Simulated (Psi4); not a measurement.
# doublet [SbF3]+: levels of theory compared

We compute a comparison of 5 runs (U-r2SCAN/def2-SVPD, U-revPBE/def2-SVPD, UBLYP/def2-SVPD, UPBE0/def2-SVPD, UTPSS/def2-SVPD) of doublet [SbF3]+. 

The results are computed with Psi4 1.11.

## Step 1: The molecule

[SbF3]+: 4 atoms, total charge +1, spin state doublet. SMILES of the parent species: `[F][Sb]([F])[F]`. The shape comes from GFN2-xTB, which is rough for such elements, and wasn't checked as a minimum. That shape belongs to the parent species and isn't relaxed for this state.

Bond lengths: Sb1–F2 1.950 Å, Sb1–F3 1.950 Å, Sb1–F4 1.951 Å. Angles: F2–Sb1–F3 88.2°, F2–Sb1–F4 88.1°, F3–Sb1–F4 88.0°.

## Step 2: A single-point energy at U-r2SCAN/def2-SVPD (core potential) (run 1)

File f3sb.dat:

```
memory 1.6 GB

molecule {
  1 2
  Sb
  F 1 R2
  F 1 R3 2 A3
  F 1 R4 2 A4 3 D4

  R2 = 1.949888
  R3 = 1.950497
  A3 = 88.17073
  R4 = 1.950588
  A4 = 88.13119
  D4 = 88.04048
  symmetry c1
  no_reorient
  no_com
}

set globals {
  basis def2-SVPD
  reference uks
  puream true
  e_convergence 1e-09
  d_convergence 1e-08
  scf_type pk
  dft_radial_points 99
  dft_spherical_points 590
  maxiter 200
}

E, wfn = energy('r2scan', return_wfn=True)
oeprop(wfn, 'MULLIKEN_CHARGES', 'DIPOLE', 'MAYER_INDICES', title='R2SCAN')
```

The run is started by

```sh
$ psi4 -n 1 f3sb.dat f3sb.out
```

f3sb.out:

```text
[...]
    !!!  WARNING: ECP capability is in beta. Please check occupations closely.  !!!
[...]
  Running in c1 symmetry.
[...]
  Nuclear repulsion =  215.910839063550441
[...]
  Multiplicity = 2
[...]
  Nalpha       = 25
  Nbeta        = 24
[...]
    Number of basis functions: 101
[...]
   @UKS iter   1:  -539.06312837657811   -1.21975e+00   5.11135e-03 DIIS/ADIIS
[...]
   @UKS iter  16:  -539.16096166969089   -1.94404e-11   8.22333e-09 DIIS
[...]
   @S^2 Observed:                7.600263342E-01
[...]
  @UKS Final Energy:  -539.16096166969089
   => Energetics <=
    Nuclear Repulsion Energy =            215.9108390635504406
    One-Electron Energy =               -1254.1344653778787688
    Two-Electron Energy =                 549.4133633887961423
    DFT Exchange-Correlation Energy =     -50.3506987441586134
    Empirical Dispersion Energy =           0.0000000000000000
    VV10 Nonlocal Energy =                  0.0000000000000000
    Total Energy =                       -539.1609616696908915
[...]
 Multipole Moments:
 ------------------------------------------------------------------------------------
     Multipole            Electronic (a.u.)      Nuclear  (a.u.)        Total (a.u.)
 ------------------------------------------------------------------------------------
 L = 1.  Multiply by 2.5417464519 to convert [e a0] to [Debye]
 Dipole X            :        -14.4932750           13.4772362           -1.0160388
 Dipole Y            :        -14.9971841           13.9458954           -1.0512886
 Dipole Z            :        -15.4402481           14.3581274           -1.0821207
 Magnitude           :                                                    1.8189359
[...]
  Mulliken Charges: (a.u.)
   Center  Symbol    Alpha    Beta     Spin     Total
       1    SB    10.47619 10.16640  0.30979  2.35742
       2     F     4.84117  4.61162  0.22955 -0.45279
       3     F     4.84131  4.61104  0.23028 -0.45235
       4     F     4.84134  4.61095  0.23038 -0.45229
   Total alpha = 25.00000, Total beta = 24.00000, Total charge =  1.00000
  Mayer Bond Indices:
  Total Bond Index:
  Irrep: 1 Size: 4 x 4
[...]
```

It took 47 s on 1 thread of Intel Xeon Platinum 8488C (Sapphire Rapids), shared host; peak memory 0.77 GiB.

## Step 3: The energy at U-revPBE/def2-SVPD (core potential) (run 2)

File f3sb.xyz:

```xyz
4
F3Sb
Sb    -0.004270     0.005580     0.872110
F      1.568300    -0.029050    -0.280230
F     -0.758980     1.366260    -0.304070
F     -0.805050    -1.342800    -0.287810
```

File job.py:

```python
import psi4

psi4.set_memory('1600 MB')
psi4.set_num_threads(1)
psi4.core.set_output_file('run.log', False)

with open('f3sb.xyz') as f:
    atoms = ''.join(f.readlines()[2:])
geom = psi4.geometry('1 2\n' + atoms + 'symmetry c1')

options = {'reference': 'uks', 'puream': True, 'e_convergence': 1e-09, 'd_convergence': 1e-08, 'scf_type': 'pk', 'dft_radial_points': 99, 'dft_spherical_points': 590, 'maxiter': 200}
psi4.set_options(options)

e, wfn = psi4.energy('revpbe/def2-SVPD', return_wfn=True)
psi4.oeprop(wfn, 'LOWDIN_CHARGES', 'MAYER_INDICES', 'MULLIKEN_CHARGES', title='REVPBE')
print(f'total energy {e:.8f} hartree = {e * 27.211386:.5f} eV')
for k, v in sorted(psi4.core.scalar_variables().items()):
    print(f'{k:45s} {v:18.10f}')
```

The run is started by

```sh
$ python job.py
```

run.log:

```text
[...]
    !!!  WARNING: ECP capability is in beta. Please check occupations closely.  !!!
[...]
  Running in c1 symmetry.
[...]
  Nuclear repulsion =  215.910875165842015
[...]
  Multiplicity = 2
[...]
  Nalpha       = 25
  Nbeta        = 24
[...]
    Number of basis functions: 101
[...]
   @UKS iter   1:  -539.06056729880902   -1.18005e+00   4.97114e-03 ADIIS/DIIS
[...]
   @UKS iter  16:  -539.15662369360427   -2.38742e-12   7.62795e-09 DIIS
[...]
   @S^2 Observed:                7.541188339E-01
[...]
  @UKS Final Energy:  -539.15662369360427
   => Energetics <=
    Nuclear Repulsion Energy =            215.9108751658420147
    One-Electron Energy =               -1254.0014798094625803
    Two-Electron Energy =                 549.2459019201875208
    DFT Exchange-Correlation Energy =     -50.3119209701712791
    Empirical Dispersion Energy =           0.0000000000000000
    VV10 Nonlocal Energy =                  0.0000000000000000
    Total Energy =                       -539.1566236936042742
[...]
 Multipole Moments:
 ------------------------------------------------------------------------------------
     Multipole            Electronic (a.u.)      Nuclear  (a.u.)        Total (a.u.)
 ------------------------------------------------------------------------------------
 L = 1.  Multiply by 2.5417464519 to convert [e a0] to [Debye]
 Dipole X            :         -0.1263470            0.1181431           -0.0082039
 Dipole Y            :          0.1655609           -0.1544575            0.0111034
 Dipole Z            :         25.8572038          -24.1296843            1.7275194
 Magnitude           :                                                    1.7275746
[...]
  Mulliken Charges: (a.u.)
   Center  Symbol    Alpha    Beta     Spin     Total
       1    SB    10.53372 10.22061  0.31310  2.24567
       2     F     4.82200  4.59352  0.22848 -0.41552
       3     F     4.82213  4.59298  0.22915 -0.41511
       4     F     4.82215  4.59289  0.22926 -0.41504
   Total alpha = 25.00000, Total beta = 24.00000, Total charge =  1.00000
  Lowdin Charges: (a.u.)
   Center  Symbol    Alpha    Beta     Spin     Total
       1    SB    10.56365 10.28027  0.28338  2.15608
       2     F     4.81205  4.57358  0.23847 -0.38562
[...]
```

The script printed:

```text
total energy -539.15662369 hartree = -14671.19900 eV
CURRENT ENERGY                                   -539.1566236936
CURRENT REFERENCE ENERGY                         -539.1566236936
DD SOLVATION ENERGY                                 0.0000000000
DFT FUNCTIONAL TOTAL ENERGY                      -539.1566236936
DFT TOTAL ENERGY                                 -539.1566236936
DFT VV10 ENERGY                                     0.0000000000
DFT XC ENERGY                                     -50.3119209702
GRID ELECTRONS ALPHA                               24.9999940648
GRID ELECTRONS BETA                                23.9999946602
GRID ELECTRONS TOTAL                               48.9999887250
NUCLEAR REPULSION ENERGY                          215.9108751658
ONE-ELECTRON ENERGY                             -1254.0014798095
PCM POLARIZATION ENERGY                             0.0000000000
PE ENERGY                                           0.0000000000
SCF ITERATION ENERGY                             -539.1566236936
SCF ITERATIONS                                     16.0000000000
SCF TOTAL ENERGY                                 -539.1566236936
TWO-ELECTRON ENERGY                               549.2459019202
XC GRID RADIAL POINTS                              99.0000000000
XC GRID SPHERICAL POINTS                          590.0000000000
XC GRID TOTAL POINTS                           225547.0000000000
```

It took 26 s on 1 thread of Intel Xeon Platinum 8488C (Sapphire Rapids), shared host; peak memory 0.69 GiB.

Runs 3 to 4 aren't shown in full; the table further down has their settings and results.

## Step 4: The energy at UTPSS/def2-SVPD (core potential) (run 5)

File input.inp:

```
memory 1600 mb

molecule mol {
  1 2
  Sb    -0.00806913     0.01054467     1.64804905
  F      2.96365748    -0.05489654    -0.52955795
  F     -1.43426433     2.58185722    -0.57460902
  F     -1.52132402    -2.53752424    -0.54388208
  units au
  symmetry c1
}

set {
  basis def2-SVPD
  reference uks
  puream true
  e_convergence 1e-09
  d_convergence 1e-08
  scf_type pk
  dft_radial_points 99
  dft_spherical_points 590
  maxiter 200
}

energy("tpss")
print_variables()
```

The run is started by

```sh
$ psi4 -n 1 input.inp input.out
```

input.out:

```text
[...]
    !!!  WARNING: ECP capability is in beta. Please check occupations closely.  !!!
[...]
  Running in c1 symmetry.
[...]
  Nuclear repulsion =  215.910875235371492
[...]
  Multiplicity = 2
[...]
  Nalpha       = 25
  Nbeta        = 24
[...]
    Number of basis functions: 101
[...]
   @UKS iter   1:  -539.04038217726452   -1.17187e+00   4.85846e-03 ADIIS/DIIS
[...]
   @UKS iter  14:  -539.12969756092150   -2.16005e-12   3.72382e-09 DIIS
[...]
   @S^2 Observed:                7.554227587E-01
[...]
    Orbital Energies [Eh]
    ---------------------
    Alpha Occupied:
       1A    -24.703201     2A    -24.703097     3A    -24.703061
       4A     -5.934703     5A     -4.193826     6A     -4.193809
       7A     -4.192033     8A     -1.617463     9A     -1.617441
      10A     -1.610351    11A     -1.610343    12A     -1.608942
      13A     -1.353555    14A     -1.323495    15A     -1.323339
      16A     -0.838410    17A     -0.694910    18A     -0.694749
      19A     -0.662257    20A     -0.633541    21A     -0.633519
      22A     -0.615024    23A     -0.610685    24A     -0.610553
      25A     -0.605649
    Alpha Virtual:
[...]
  @UKS Final Energy:  -539.12969756092150
   => Energetics <=
    Nuclear Repulsion Energy =            215.9108752353714920
    One-Electron Energy =               -1254.0281477961420933
    Two-Electron Energy =                 549.2812961028828340
    DFT Exchange-Correlation Energy =     -50.2937211030338318
    Empirical Dispersion Energy =           0.0000000000000000
    VV10 Nonlocal Energy =                  0.0000000000000000
    Total Energy =                       -539.1296975609214996
[...]
 Multipole Moments:
 ------------------------------------------------------------------------------------
     Multipole            Electronic (a.u.)      Nuclear  (a.u.)        Total (a.u.)
 ------------------------------------------------------------------------------------
 L = 1.  Multiply by 2.5417464519 to convert [e a0] to [Debye]
 Dipole X            :         -0.1264071            0.1181431           -0.0082640
 Dipole Y            :          0.1656562           -0.1544575            0.0111987
 Dipole Z            :         25.8705969          -24.1296843            1.7409126
 Magnitude           :                                                    1.7409683
[...]
```

It took 47 s on 1 thread of Intel Xeon Platinum 8488C (Sapphire Rapids), shared host; peak memory 0.75 GiB.

## Step 5: Overview of the runs

| run | level | properties | task | energy (Eh) | HOMO energy (eV) | LUMO energy (eV) | ⟨S²⟩ | wall time |
| --- | --- | --- | --- | --- | --- | --- | --- | --- |
| 1 | U-r2SCAN/def2-SVPD (core potential) | (mulliken, dipole, mayer) | energy | -539.160962 | -16.67 | -15.78 | 0.760 | 47 s |
| 2 | U-revPBE/def2-SVPD (core potential) | (lowdin, mayer, mulliken) | energy | -539.156624 | -16.08 | -15.64 | 0.754 | 26 s |
| 3 | UBLYP/def2-SVPD (core potential) | – | energy | -539.150503 | -16.09 | -15.69 | 0.754 | 20 s |
| 4 | UPBE0/def2-SVPD (core potential) | – | gradient | -538.902050 | -18.20 | -15.12 | 0.767 | 34 s |
| 5 | UTPSS/def2-SVPD (core potential) | – | energy | -539.129698 | -16.32 | -15.67 | 0.755 | 47 s |

## Step 6: Outcome

```
                                 quantity          value
                      run 5: total energy  -539.12970 Eh
run 5: HOMO energy (highest over α and β)      -16.32 eV
 run 5: LUMO energy (lowest over α and β)      -15.67 eV
                              run 5: ⟨S²⟩          0.755
```

In words: Totals of different functionals can't be ranked against each other. All runs together took 2.9 min, the longest 47 s.
